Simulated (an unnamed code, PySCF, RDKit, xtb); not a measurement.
# CH3AlFLiO: a search for the lowest isomer, part 3 of 3

Only the formula CH3AlFLiO is given. Aim: find the structure of lowest free energy at 298.15 K, then its properties.

xtb, the unnamed code and PySCF; isolated molecules.

## Step 13: Density, orbitals and dipole (PBE0/def2-TZVPD)

input.yaml reads:

```yaml
basis:
  gaussian: {orbitals: def2-TZVPD}
crystal:
  periodic: [false, false, false]
  atoms:
    - {symbol: C, position_ang: [-0.720593, -0.930109, -0.481170]}
    - {symbol: Al, position_ang: [-1.834151, 0.670828, -0.241663]}
    - {symbol: F, position_ang: [-3.265749, 0.641734, -1.114847]}
    - {symbol: Li, position_ang: [-1.451800, 3.414896, 1.539955]}
    - {symbol: O, position_ang: [-1.473141, 1.993533, 0.723149]}
    - {symbol: H, position_ang: [-0.450654, -1.068899, -1.536035]}
    - {symbol: H, position_ang: [0.206906, -0.878094, 0.099658]}
    - {symbol: H, position_ang: [-1.260376, -1.835247, -0.174090]}
total_charge: 0
hamiltonian: {xc: pbe0}
output: {forces: true, orbitals: {seedname: orbitals}}
```

The run is started by

```sh
$ dft run input.yaml --threads 2 --pin off --max-ram 4350MiB --events-out events.jsonl --progress --plain --runs-dir runs
```

What it wrote, cut to the lines that bear on the results:

```text
Warning: RAYON_NUM_THREADS=2 ignored (pool sized by the plan → 2); use --threads N
Functional definition: PBE0
  name "PBE0"
[...]
1167 factors; their error is unknown
[...]
mean field -12649.48357396 eV, -464.8599472150 hartree, gradient 1.6e-5 eV, S^2 0.000000; 0 other end points of the search recorded, 0 dependent functions left out
[...]
reference -12649.48361725 eV, -464.8599488059 hartree; 21, 21 occupied and 183, 183 virtual orbitals, 1167 factors
[...]
Atom 3 at    -1.451800     3.414896     1.539955 Å, force     0.004269    -0.153806    -0.084375 eV/Å
Atom 4 at    -1.473141     1.993533     0.723149 Å, force    -0.151181    -0.377547    -0.304414 eV/Å
Atom 5 at    -0.450654    -1.068899    -1.536035 Å, force    -0.042337     0.011813     0.099558 eV/Å
Atom 6 at     0.206906    -0.878094     0.099658 Å, force    -0.103993     0.018841    -0.051068 eV/Å
Atom 7 at    -1.260376    -1.835247    -0.174090 Å, force     0.042295     0.091246    -0.041940 eV/Å
Dipole moment:     0.355140     1.126192     0.849620 e Å
```

It took 4.8 s on 2 threads of Arm Neoverse V2, shared host.

## Step 14: Frequencies after a tight-binding relaxation (GFN2-xTB)

start.xyz reads:

```xyz
8
c736a
C     -0.720593    -0.930109    -0.481170
Al    -1.834151     0.670828    -0.241663
F     -3.265749     0.641734    -1.114847
Li    -1.451800     3.414896     1.539955
O     -1.473141     1.993533     0.723149
H     -0.450654    -1.068899    -1.536035
H      0.206906    -0.878094     0.099658
H     -1.260376    -1.835247    -0.174090
```

The run is started by

```sh
$ xtb start.xyz --gfn 2 --ohess tight
```

What it wrote, cut to the lines that bear on the results:

```text
[...]
         ::                     SUMMARY                     ::
         :::::::::::::::::::::::::::::::::::::::::::::::::::::
         :: total energy             -13.989626119743 Eh    ::
         :: gradient norm              0.000151047990 Eh/a0 ::
         :: HOMO-LUMO gap              3.522412435186 eV    ::
         ::.................................................::
         :: SCC energy               -14.092224682236 Eh    ::
         :: -> isotropic ES            0.129217413970 Eh    ::
         :: -> anisotropic ES          0.007580834000 Eh    ::
         :: -> anisotropic XC         -0.001434280982 Eh    ::
         :: -> dispersion             -0.003059894307 Eh    ::
         :: repulsion energy           0.102598562493 Eh    ::
         :: add. restraining           0.000000000000 Eh    ::
         :: total charge               0.000000000000 e     ::
         :::::::::::::::::::::::::::::::::::::::::::::::::::::
[...]
          | TOTAL ENERGY              -13.989626119766 Eh   |
          | TOTAL ENTHALPY            -13.940578559850 Eh   |
          | TOTAL FREE ENERGY         -13.979264492781 Eh   |
          | GRADIENT NORM               0.000151048680 Eh/α |
[...]
```

## Step 15: Electronic excitations (TD-CAM-B3LYP/def2-SVPD)

An in-house driver calls PySCF's response routines at TD-CAM-B3LYP/def2-SVPD; it has no typed input.

What it wrote:

```text
coarse grid: 7816 points
cycle   1  E = -464.4620503005  dE =  6.849e-02  |g| = 1.163e+00  |ddm| = 3.343e+00
cycle   2  E = -463.7280093836  dE =  7.340e-01  |g| = 2.172e+00  |ddm| = 2.237e+00
cycle   3  E = -464.7293292185  dE = -1.001e+00  |g| = 2.385e-01  |ddm| = 1.452e+00
cycle   4  E = -464.7381554160  dE = -8.826e-03  |g| = 1.288e-01  |ddm| = 2.782e-01
cycle   5  E = -464.7408214811  dE = -2.666e-03  |g| = 1.606e-02  |ddm| = 1.011e-01
cycle   6  E = -464.7408815856  dE = -6.010e-05  |g| = 5.807e-03  |ddm| = 2.122e-02
cycle   7  E = -464.7408917697  dE = -1.018e-05  |g| = 9.138e-04  |ddm| = 1.124e-02
cycle   8  E = -464.7408921941  dE = -4.244e-07  |g| = 1.914e-04  |ddm| = 2.638e-03
final grid: 72880 points
cycle   9  E = -464.8143149822  dE = -8.728e-05  |g| = 6.012e-03  |ddm| = 7.070e-02
cycle  10  E = -464.8143097692  dE =  5.213e-06  |g| = 8.443e-03  |ddm| = 1.041e-02
cycle  11  E = -464.8143230543  dE = -1.329e-05  |g| = 9.008e-04  |ddm| = 5.688e-03
cycle  12  E = -464.8143232227  dE = -1.683e-07  |g| = 5.066e-04  |ddm| = 1.106e-03
cycle  13  E = -464.8143232788  dE = -5.610e-08  |g| = 1.385e-04  |ddm| = 5.011e-04
cycle  14  E = -464.8143232837  dE = -4.919e-09  |g| = 5.012e-05  |ddm| = 1.913e-04
cycle  15  E = -464.8143232843  dE = -6.435e-10  |g| = 9.144e-06  |ddm| = 6.641e-05
converged SCF energy = -464.8143232843

Static polarisability (au): isotropic 47.856, principal 42.158 45.490 55.920

Singlet excitations
state   eV       nm        f      main configurations
  1   4.7981    258.4   0.02945   H->L 0.89
  2   5.0383    246.1   0.03111   H-1->L 0.94
  3   6.1399    201.9   0.03202   H-2->L 0.75, H-3->L 0.12
  4   6.3018    196.7   0.04751   H->L+3 0.63, H->L+2 0.23
  5   6.4078    193.5   0.00046   H->L+1 0.86
  6   6.5508    189.3   0.01002   H->L+2 0.46, H-1->L+1 0.27, H->L+3 0.17
  7   6.5708    188.7   0.05026   H-1->L+3 0.68, H-1->L+2 0.19
  8   6.7095    184.8   0.00068   H-1->L+2 0.70, H-1->L+3 0.17

Triplet excitations (Tamm-Dancoff, eV): 4.7405 4.9712 5.9831
```

The roots found:

```
excited state  energy (eV)  strength
            1        4.798    0.0295
            2        5.038    0.0311
            3        6.140    0.0320
            4        6.302    0.0475
            5        6.408    0.0005
            6        6.551    0.0100
            7        6.571    0.0503
            8        6.710    0.0007
```

## Step 16: NMR shieldings (GIAO PBE0/pcSseg-1)

An in-house driver calls PySCF's response routines at GIAO PBE0/pcSseg-1; it has no typed input.

What it wrote:

```text
coarse grid: 7816 points
cycle   1  E = -464.3880032489  dE =  1.398e-01  |g| = 1.240e+00  |ddm| = 2.452e+00
cycle   2  E = -461.8265837321  dE =  2.561e+00  |g| = 2.975e+00  |ddm| = 2.700e+00
cycle   3  E = -464.5979778057  dE = -2.771e+00  |g| = 6.292e-01  |ddm| = 2.463e+00
cycle   4  E = -464.6730867800  dE = -7.511e-02  |g| = 2.353e-01  |ddm| = 4.636e-01
cycle   5  E = -464.6815151122  dE = -8.428e-03  |g| = 4.391e-02  |ddm| = 1.550e-01
cycle   6  E = -464.6818338248  dE = -3.187e-04  |g| = 2.197e-02  |ddm| = 4.848e-02
cycle   7  E = -464.6819333897  dE = -9.956e-05  |g| = 5.427e-03  |ddm| = 1.675e-02
cycle   8  E = -464.6819397746  dE = -6.385e-06  |g| = 1.097e-03  |ddm| = 4.302e-03
final grid: 72880 points
cycle   9  E = -464.7242182501  dE = -7.906e-05  |g| = 1.453e-02  |ddm| = 2.236e-02
cycle  10  E = -464.7241072438  dE =  1.110e-04  |g| = 2.834e-02  |ddm| = 2.267e-02
cycle  11  E = -464.7242581594  dE = -1.509e-04  |g| = 1.641e-03  |ddm| = 1.534e-02
cycle  12  E = -464.7242586708  dE = -5.114e-07  |g| = 6.025e-04  |ddm| = 1.371e-03
cycle  13  E = -464.7242587469  dE = -7.610e-08  |g| = 1.220e-04  |ddm| = 4.223e-04
cycle  14  E = -464.7242587487  dE = -1.817e-09  |g| = 6.076e-05  |ddm| = 9.946e-05
cycle  15  E = -464.7242587494  dE = -6.631e-10  |g| = 6.948e-06  |ddm| = 3.945e-05
converged SCF energy = -464.7242587494

GIAO shielding tensors (ppm)
atom      isotropic    diamagn.    paramagn.     s11        s22        s33       span
  0 C      203.044     252.582     -49.537    198.190    200.325    210.619     12.429
  1 Al     433.671     793.438    -359.767    375.419    384.734    540.860    165.441
  2 F      334.750     469.528    -134.778    246.716    316.890    440.645    193.929
  3 Li      88.983      98.963      -9.980     79.336     80.137    107.476     28.139
  4 O      228.461     391.350    -162.889    121.587    197.894    365.901    244.314
  5 H       31.988      30.342       1.645     27.524     28.832     39.606     12.082
  6 H       32.230      32.055       0.175     27.418     29.340     39.932     12.514
  7 H       31.987      29.610       2.376     27.526     28.832     39.601     12.075
```

Isotropic shieldings, averaged over atoms that the bond graph makes equivalent (absolute, not shifts):

```
     atoms  shielding (ppm)
        C1            203.0
       Al2            433.7
        F3            334.8
       Li4             89.0
        O5            228.5
H6, H7, H8            32.07
```

## Step 17: The cation at the same geometry (PBE0/def2-TZVPD)

input.yaml, as its differences from that of step 13:

```diff
@@ -1,3 +1 @@
-basis:
-  gaussian: {orbitals: def2-TZVPD}
 crystal:
@@ -13,4 +11,10 @@
     - {symbol: H, position_ang: [-1.260376, -1.835247, -0.174090]}
-total_charge: 0
-hamiltonian: {xc: pbe0}
-output: {forces: true, orbitals: {seedname: orbitals}}
+basis:
+  gaussian:
+    orbitals: def2-TZVPD
+total_charge: 1
+magnetization:
+  spin_polarized: true
+  initial_magnetization: 1
+hamiltonian:
+  xc: {name: PBE0}
```

The run is started by

```sh
$ dft run input.yaml --threads 2 --pin off --max-ram 4350MiB --events-out events.jsonl --progress --plain --runs-dir runs
```

What it wrote, cut to the lines that bear on the results:

```text
Warning: RAYON_NUM_THREADS=2 ignored (pool sized by the plan → 2); use --threads N
Functional definition: PBE0
  name "PBE0"
[...]
1167 factors; their error is unknown
[...]
mean field -12640.45350532 eV, -464.5280983134 hartree, gradient 1.1e-5 eV, S^2 0.760387; 4 other end points of the search recorded, 0 dependent functions left out
reference -12640.45354560 eV, -464.5280997935 hartree; 21, 20 occupied and 183, 184 virtual orbitals, 1167 factors
Total energy: -12640.45354560 eV, -464.5280997935 hartree
```

Wall time 17 s (2 threads of Arm Neoverse V2, shared host); peak memory 0.81 GiB.

Difference from the parent: 9.03 eV.

## Step 18: The anion at the same geometry (PBE0/def2-TZVPD)

input.yaml, as its differences from that of step 17:

```diff
@@ -12,9 +12,6 @@
 basis:
-  gaussian:
-    orbitals: def2-TZVPD
-total_charge: 1
-magnetization:
-  spin_polarized: true
-  initial_magnetization: 1
-hamiltonian:
-  xc: {name: PBE0}
+  gaussian: {orbitals: def2-TZVPD}
+total_charge: -1
+magnetization: {spin_polarized: true, initial_magnetization: 1}
+hamiltonian: {xc: {name: PBE0}}
+scf: {lower_state_search: "off"}
```

The run is started by

```sh
$ dft run input.yaml --threads 2 --pin off --max-ram 4350MiB --events-out events.jsonl --progress --plain --runs-dir runs
```

What it wrote, cut to the lines that bear on the results:

```text
Warning: RAYON_NUM_THREADS=2 ignored (pool sized by the plan → 2); use --threads N
Functional definition: PBE0
  name "PBE0"
[...]
1167 factors; their error is unknown
[...]
mean field -12649.94950821 eV, -464.8770699830 hartree, gradient 8.0e-6 eV, S^2 0.750119; 0 other end points of the search recorded, 0 dependent functions left out
reference -12649.94955902 eV, -464.8770718502 hartree; 22, 21 occupied and 182, 183 virtual orbitals, 1167 factors
Total energy: -12649.94955902 eV, -464.8770718502 hartree
Checks for a lower state left out: stability, starts, cluster_reference, orbital_swaps, neighbouring_geometries, increment
```

Wall time 4.5 s (2 threads of Arm Neoverse V2, shared host); peak memory 0.54 GiB.

Parent less the species with the added electron: 0.47 eV.

## Step 19: The triplet at the same geometry (PBE0/def2-TZVPD)

input.yaml reads:

```yaml
crystal:
  periodic: [false, false, false]
  atoms:
    - symbol: C
      position_ang: [-0.720593, -0.930109, -0.481170]
    - symbol: Al
      position_ang: [-1.834151, 0.670828, -0.241663]
    - symbol: F
      position_ang: [-3.265749, 0.641734, -1.114847]
    - symbol: Li
      position_ang: [-1.451800, 3.414896, 1.539955]
    - symbol: O
      position_ang: [-1.473141, 1.993533, 0.723149]
    - symbol: H
      position_ang: [-0.450654, -1.068899, -1.536035]
    - symbol: H
      position_ang: [0.206906, -0.878094, 0.099658]
    - symbol: H
      position_ang: [-1.260376, -1.835247, -0.174090]
basis:
  gaussian:
    orbitals: def2-TZVPD
total_charge: 0
magnetization:
  spin_polarized: true
  initial_magnetization: 2
hamiltonian:
  xc: {name: PBE0}
```

The run is started by

```sh
$ dft run input.yaml --threads 2 --pin off --max-ram 4350MiB --events-out events.jsonl --progress --plain --runs-dir runs
```

What it wrote, cut to the lines that bear on the results:

```text
Warning: RAYON_NUM_THREADS=2 ignored (pool sized by the plan → 2); use --threads N
Functional definition: PBE0
  name "PBE0"
[...]
1167 factors; their error is unknown
[...]
mean field -12644.87471241 eV, -464.6905746771 hartree, gradient 1.0e-5 eV, S^2 2.003577; 6 other end points of the search recorded, 0 dependent functions left out
reference -12644.87476592 eV, -464.6905766435 hartree; 22, 20 occupied and 182, 184 virtual orbitals, 1167 factors
Total energy: -12644.87476592 eV, -464.6905766435 hartree
```

Run time: 22 s. Hardware: 2 threads of Arm Neoverse V2, shared host; peak memory 0.8 GiB.

It lies 4.61 eV above the singlet.

## Step 20: Stability of the closed-shell solution (PBE0/def2-SVP)

input.xyz reads:

```xyz
8

C     -0.720593    -0.930109    -0.481170
Al    -1.834151     0.670828    -0.241663
F     -3.265749     0.641734    -1.114847
Li    -1.451800     3.414896     1.539955
O     -1.473141     1.993533     0.723149
H     -0.450654    -1.068899    -1.536035
H      0.206906    -0.878094     0.099658
H     -1.260376    -1.835247    -0.174090
```

calc.py reads:

```python
# [Li][O][Al]([CH3])[F]
from pyscf import gto, dft

mol = gto.Mole()
mol.atom = 'input.xyz'
mol.basis = 'def2-svp'
mol.verbose = 3
mol.max_memory = 3100
mol.build()

mf = dft.RKS(mol)
mf.xc = 'pbe0'
mf = mf.density_fit(auxbasis='def2-universal-jkfit')
mf.max_cycle = 100
mf.grids.level = 3
mf.kernel()
if not mf.converged:
    mf = mf.newton().run(mf.mo_coeff, mf.mo_occ)

e_tot = mf.e_tot
print('E(%s) = %.9f' % ('PBE0', e_tot))
mo_i, mo_e, stable_i, stable_e = mf.stability(internal=True, external=True, return_status=True)
print('stable: internal', stable_i, 'external', stable_e)
```

The run is started by

```sh
$ OMP_NUM_THREADS=2 python calc.py
```

What it wrote:

```text
converged SCF energy = -464.50252494765
E(PBE0) = -464.502524948
<class 'pyscf.df.df_jk.DFRKS'> wavefunction is stable in the internal stability analysis
<class 'pyscf.df.df_jk.DFRKS'> wavefunction is stable in the real -> complex stability analysis
<class 'pyscf.df.df_jk.DFRKS'> wavefunction is stable in the RHF/RKS -> UHF/UKS stability analysis
stable: internal True external True
```

## Step 21: Results

The summary covers parts 1 to 3.

```
                                               quantity                                                                               value
                                 lowest structure found                                                  [Li][O][Al]([CH3])[F], singlet, Cs
                                          next finalist                         [Li][O]([CH3])[Al][F] ‡, singlet, 42.9 kcal/mol higher in G
              share at equilibrium, among the finalists                                                                             100.0 %
                                                 funnel  98 starts, 71 minima at GFN2-xTB, 7 screening runs, 4 rescued, 3 relaxed, 2 ranked
harmonic wavenumbers, lowest and highest (B3LYP/6-31G*)                                                                    52 and 3121 cm⁻¹
                    rotational constants, same geometry                                                         0.207, 0.1073, 0.07162 cm⁻¹
                        dipole moment (PBE0/def2-TZVPD)                                                                              6.99 D
                          HOMO energy (PBE0/def2-TZVPD)                                                                            -6.90 eV
                          LUMO energy (PBE0/def2-TZVPD)                                                                            -1.15 eV
                        HOMO–LUMO gap (PBE0/def2-TZVPD)                                                                             5.75 eV
             lowest excitation (TD-CAM-B3LYP/def2-SVPD)                                                                 4.80 eV (f = 0.029)
           strongest of the states computed, same level                                                                 6.57 eV (f = 0.050)
    lowest triplet excitation, same level, Tamm-Dancoff                                                                             4.74 eV
                             vertical ionisation energy                                                                             9.03 eV
                             vertical electron affinity                                                                             0.47 eV
                          vertical triplet less singlet                                                                            +4.61 eV
```

`[Li][O][Al]([CH3])[F]` comes out lowest. Among the finalists first place is clear (42.9 kcal/mol); structures outside the list aren't covered. GFN2-xTB, HF/STO-3G, r2SCAN-D4/def2-SVP, B3LYP/6-31G*, HF/def2-TZVP and MP2/def2-TZVP already put its bonding pattern lowest among the structures in one piece. Lowest found is not proven lowest: the search is finite, and each finalist counts with one conformer. Patterns outside the rules of the enumeration were met only by chance. Bonds to the alkali or alkaline-earth atom are largely ionic, and its place along soft bends is ill-defined.

‡ marks the bonded skeleton alone, with all bonds drawn single: no Lewis structure was assigned that passes a check against the bond lengths.
